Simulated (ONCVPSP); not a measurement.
# How the radius of the p waves shapes an ONCV potential for In, part 2 of 2

Aim: generate and test one potential in full, then change the radius of the p waves and see what happens to hardness, ghosts and transferability.

ONCVPSP 4.0.1; first potential LDA (Perdew-Wang 92), scalar-relativistic. Step numbers count through all parts.

### Step 6. Now with radius of the p waves (bohr) = 3.16

The input, In.dat:

```
# ATOM AND REFERENCE CONFIGURATION
# atsym  z   nc   nv     iexc    psfile
  In 49.00    8    3  -001012      upf
#
#   n    l    f
    1    0    2.00
    2    0    2.00
    2    1    6.00
    3    0    2.00
    3    1    6.00
    3    2   10.00
    4    0    2.00
    4    1    6.00
    4    2   10.00
    5    0    2.00
    5    1    1.00
#
# PSEUDOPOTENTIAL AND OPTIMIZATION
# lmax
    2
#
#   l,   rc,      ep,       ncon, nbas, qcut
    0    1.85    0.00    4    7    3.70
    1    3.16    0.00    3    6    2.80
    2    1.40    0.00    5   10    9.50
#
# LOCAL POTENTIAL
# lloc, lpopt,  rc(5),   dvloc0
    4    4    1.20    2.00
#
# VANDERBILT-KLEINMAN-BYLANDER PROJECTORs
# l, nproj, debl
    0    2    1.80
    1    2    0.80
    2    3    3.10
#
# MODEL CORE CHARGE
# icmod, fcfact, rcfact
    0    0.00    0.00
#
# LOG DERIVATIVE ANALYSIS
# epsh1, epsh2, depsh
   -2.00    5.00    0.02
#
# OUTPUT GRID
# rlmax, drl
    6.00    0.01
#
# TEST CONFIGURATIONS
# ncnf
    4
# nvcnf
#   n    l    f
    3
    4    2   10.00
    5    0    2.00
    5    1    0.00
#
    3
    4    2   10.00
    5    0    1.00
    5    1    0.00
#
    3
    4    2   10.00
    5    0    0.00
    5    1    0.00
#
    3
    4    2   10.00
    5    0    0.00
    5    1    3.00
#
```

Command:

```sh
$ oncvpsp.x < In.dat > In.out
```

What the program wrote to In.out (without the consistency checks and plot data):

```text
ONCVPSP  (Optimized Norm-Conservinng Vanderbilt PSeudopotential)
scalar-relativistic version 4.0.1

[... all-electron levels as in step 2 ...]

Begin loop to  construct optimized pseudo wave functions
and semi-local pseudopoentials for all angular momenta

   Wellstate for l =  0  n =  6
     eigenvalue =   1.4883
     asymptotic potential =   1.9883
     half-point radius =  3.0354

Calculating optimized projector #   1

 for l=   0

    Fraction of norm inside rc  0.218270
    Optimizing pswf for qcut=   3.69 a_B^-1,  ecut=   6.81 Ha
    Residual kinetic energy error=  4.77D-04 Ha

    Energy error per electron        Cutoff
         Ha          eV             Ha
         0.01000     0.27211        3.58
         0.00100     0.02721        5.57
         0.00010     0.00272       31.09
         0.00001     0.00027       39.45

Calculating optimized projector #   2

 for l=   0

    Fraction of norm inside rc  0.210400
    Optimizing pswf for qcut=   3.69 a_B^-1,  ecut=   6.81 Ha
    Residual kinetic energy error=  6.50D-03 Ha

    Energy error per electron        Cutoff
         Ha          eV             Ha
         0.01000     0.27211        6.51
         0.00100     0.02721        7.85
         0.00010     0.00272        9.28
         0.00001     0.00027       42.09

   Wellstate for l =  1  n =  7
     eigenvalue =   0.7008
     asymptotic potential =   1.2008
     half-point radius =  7.7068

Calculating optimized projector #   1

 for l=   1

    Fraction of norm inside rc  0.431923
    Optimizing pswf for qcut=   2.80 a_B^-1,  ecut=   3.93 Ha
    Residual kinetic energy error=  3.42D-05 Ha

    Energy error per electron        Cutoff
         Ha          eV             Ha
         0.01000     0.27211        0.92
         0.00100     0.02721        1.51
         0.00010     0.00272        3.06
         0.00001     0.00027        9.77

Calculating optimized projector #   2

 for l=   1

    Fraction of norm inside rc  0.145446
    Optimizing pswf for qcut=   2.80 a_B^-1,  ecut=   3.93 Ha
    Residual kinetic energy error=  3.55D-04 Ha

    Energy error per electron        Cutoff
         Ha          eV             Ha
         0.01000     0.27211        1.58
         0.00100     0.02721        2.76
         0.00010     0.00272        6.51
         0.00001     0.00027       13.75

   Wellstate for l =  2  n =  6
     eigenvalue =   2.4121
     asymptotic potential =   2.9121
     half-point radius =  3.2783

   Wellstate for l =  2  n =  7
     eigenvalue =   5.5121
     asymptotic potential =   6.0121
     half-point radius =  2.9684

Calculating optimized projector #   1

 for l=   2

    Fraction of norm inside rc  0.724240
    Optimizing pswf for qcut=   9.51 a_B^-1,  ecut=  45.24 Ha
    Residual kinetic energy error=  4.13D-05 Ha

    Energy error per electron        Cutoff
         Ha          eV             Ha
         0.01000     0.27211       29.96
         0.00100     0.02721       37.16
         0.00010     0.00272       43.02
         0.00001     0.00027       86.55

Calculating optimized projector #   2

 for l=   2

    Fraction of norm inside rc  0.070881
    Optimizing pswf for qcut=   9.51 a_B^-1,  ecut=  45.24 Ha
    Residual kinetic energy error=  4.67D-05 Ha

    Energy error per electron        Cutoff
         Ha          eV             Ha
         0.01000     0.27211       28.19
         0.00100     0.02721       36.58
         0.00010     0.00272       43.18
         0.00001     0.00027       63.07

Calculating optimized projector #   3

 for l=   2

    Fraction of norm inside rc  0.079804
    Optimizing pswf for qcut=   9.51 a_B^-1,  ecut=  45.24 Ha
    Residual kinetic energy error=  1.92D-04 Ha

    Energy error per electron        Cutoff
         Ha          eV             Ha
         0.01000     0.27211       32.01
         0.00100     0.02721       40.26
         0.00010     0.00272       47.13
         0.00001     0.00027       70.63

Construct Vanderbilt / Kleinmman-Bylander projectors

B matrix Hermiticity error, ll=   0
   1   2    1.3613E-04

  Orthonormal projector coefficients  6.5914E+00  2.9857E+00

B matrix Hermiticity error, ll=   1
   1   2   -2.3672E-05

  Orthonormal projector coefficients  3.5710E+00  2.8500E-01

B matrix Hermiticity error, ll=   2
   1   2   -4.1236E-04
   1   3    6.8613E-04
   2   3    2.0685E-04

  Orthonormal projector coefficients -6.2453E+02 -4.6529E+00 -1.1666E+00

Pseudoatom total energy  -56.482570

Diagnostic tests using Vanderbilt-Kleinman-Bylander pseudopotentials
  1 or more projectors used as specified by nproj input data

   l    rcore       rmatch      e in        delta e   norm test  slope test

   0   1.8607365   1.9172325  -0.3117094  -0.0000001   1.0000319   1.0000194
run_diag: lschvkbbe ERROR   2   1   0  60  1.48829056E+00  1.28946150E+00
   0   1.8607365   1.9172325   1.4882906  -0.1988291   0.1531820   0.2010123

   1   3.1688754   3.2650893  -0.0991501   0.0000070   1.0000295   1.0002537
   1   3.1688754   3.2650893   0.7008499   0.0000030   1.0001029   1.0001029

   2   1.4046877   1.4473371  -0.6878557   0.0003560   1.0002773   1.0006728
   2   1.4046877   1.4473371   2.4121443   0.0000813   1.0003501   1.0003501
   2   1.4046877   1.4473371   5.5121442   0.0019108   0.9998292   0.9998292

 Testing for bound ghosts
   n   l    E NL Schr. Eq   E Basis Diag.   E Cutoff

       0                       -2.020126     53.66  WARNING - GHOST(-)
   1   0       -0.311710       -0.301185     53.66

   2   1       -0.099143       -0.097431     15.27

       2                     -498.374037    343.55  WARNING - GHOST(-)
   3   2       -0.687500       -0.686266    343.55

 Testing for highly-localized positive-energy ghosts
       l    <radius>/rc     E Basis Diag.   E Cutoff

       1        0.640461        1.664881     15.27  WARNING - GHOST(+)

       2        0.322398       65.897867    343.55  WARNING - GHOST(+)

       2        0.351921      110.443782    343.55  WARNING - GHOST(+)

       2        0.771359      176.658686    343.55  WARNING - GHOST(+)

Test configuration 0

   n   l     f        eae           eps        diff
   1   0  2.0000-1018.73317002
   2   0  2.0000 -152.56709175
   2   1  6.0000 -137.02277039
   3   0  2.0000  -28.93118056
   3   1  6.0000  -23.84047632
   3   2 10.0000  -15.91264347
   4   0  2.0000   -4.39033271
   4   1  6.0000   -2.86835474
   4   2 10.0000   -0.68785574   -0.68749975    3.56D-04
   5   0  2.0000   -0.31170944   -0.31170955   -1.07D-07
   5   1  1.0000   -0.09915011   -0.09914308    7.03D-06

    Total energies and differences
      AE_ref= -5.87644709D+03  AE_tst= -5.87644709D+03  dif=  0.00D+00
      PS_ref= -5.64825705D+01  PS_tst= -5.64825705D+01  dif= -7.11D-14
      PSP excitation error=  7.11D-14

Test configuration 1

   n   l     f        eae           eps        diff
   1   0  2.0000-1019.01264855
   2   0  2.0000 -152.84497095
   2   1  6.0000 -137.30084937
   3   0  2.0000  -29.20893365
   3   1  6.0000  -24.11824509
   3   2 10.0000  -16.19032424
   4   0  2.0000   -4.66820987
   4   1  6.0000   -3.14633634
   4   2 10.0000   -0.96492445   -0.96501072   -8.63D-05
   5   0  2.0000   -0.56235189   -0.56281831   -4.66D-04

    Total energies and differences
      AE_ref= -5.87644709D+03  AE_tst= -5.87624171D+03  dif=  2.05D-01
      PS_ref= -5.64825705D+01  PS_tst= -5.62770032D+01  dif=  2.06D-01
      PSP excitation error= -1.88D-04

Test configuration 2

psatom: WARNING lschvkbb convergence error n,l,iter=   1   0  39
ea(ii),et,emin,emax -7.017297E-01 -7.151469E-01 -7.151469E-01 -7.151469E-01
run_config: WARNING for fully non-local PS atom, stg. 1
 WARNING no output for configuration 3

Test configuration 3

psatom: WARNING lschvkbb convergence error n,l,iter=   2   1   4
ea(ii),et,emin,emax -1.068547E-01 -1.175401E-01 -1.175401E-01 -1.175401E-01
run_config: WARNING for fully non-local PS atom, stg. 1
 WARNING no output for configuration 4

Test configuration 4

   n   l     f        eae           eps        diff
   1   0  2.0000-1018.84996730
   2   0  2.0000 -152.68125279
   2   1  6.0000 -137.13680535
   3   0  2.0000  -29.04696323
   3   1  6.0000  -23.95619473
   3   2 10.0000  -16.02808066
   4   0  2.0000   -4.50703026
   4   1  6.0000   -2.98483232
   4   2 10.0000   -0.79981124   -0.79438879    5.42D-03
   5   1  3.0000   -0.14656746   -0.14643131    1.36D-04

    Total energies and differences
      AE_ref= -5.87644709D+03  AE_tst= -5.87600004D+03  dif=  4.47D-01
      PS_ref= -5.64825705D+01  PS_tst= -5.60367385D+01  dif=  4.46D-01
      PSP excitation error=  1.21D-03
```

Wall time 4.1 s (1 thread, shared host).

2 tests gave no usable energy difference (4d10 5s1 5p0; 4d10 5s0 5p0).

The tests as a table, with energies relative to 4d10 5s2 5p1.

| valence configuration | charge | ΔE all-electron (eV) | error AE − PS (meV) |
| --- | --- | --- | --- |
| 4d10 5s2 5p0 | +1 | 5.589 | -5.1 |
| 4d10 5s0 5p3 | 0 | 12.165 | +33 |

With this change the loose cutoff stays at 37 Ha, the largest error in the tests that it solved is +33 meV (4d10 5s0 5p3) and a bound ghost remains (s, d).

### Step 7. Comparison

What follows sums up all 2 parts.

Cutoffs, loose and tight: the cutoffs (Ha) at which the residual kinetic energy of the hardest occupied pseudo-wave falls to 1 and 0.1 mHa per electron; empty and scattering waves don't count. The number of plane waves in a given cell goes as the cutoff to the power 3/2; it is given for the loose cutoff, relative to the first potential. Test errors are all-electron less pseudo. The phase difference is the largest within 0.5 Ha of zero, over the channels with partial waves.

| radius of the p waves (bohr) | outcome | cutoff, loose | cutoff, tight | plane waves, relative | bound ghosts | largest test error (meV) | phase difference near zero (rad) | swept channel's first wave, loose cutoff |
| --- | --- | --- | --- | --- | --- | --- | --- | --- |
| 2.9 (first) | generated | 37 Ha | 43 Ha | 1.00 | s, d | +22 (2 tests unsolved) | 0.000 | 1.7 Ha |
| 3.16 | generated | 37 Ha | 43 Ha | 1.00 | s, d | +33 (2 tests unsolved) | 0.001 | 1.5 Ha |

The loose cutoff is 37 Ha at 2.9 and 37 Ha at 3.16. The cutoff of the swept channel's first wave is 1.7 Ha at 2.9 and 1.5 Ha at 3.16. Every potential shown has a bound ghost; this setting does not remove it.

The first potential by itself. A bound ghost (s, d) makes it unfit for use: electrons can fall into a state that the atom doesn't have. By total energies transferability is good where solved: the largest error is 22 meV on 12.2 eV, for 4d10 5s0 5p3. Atomic tests can pass in spite of a ghost, since they solve only for the levels asked. Of the tests 2 gave no usable energy difference, which is a warning in itself.
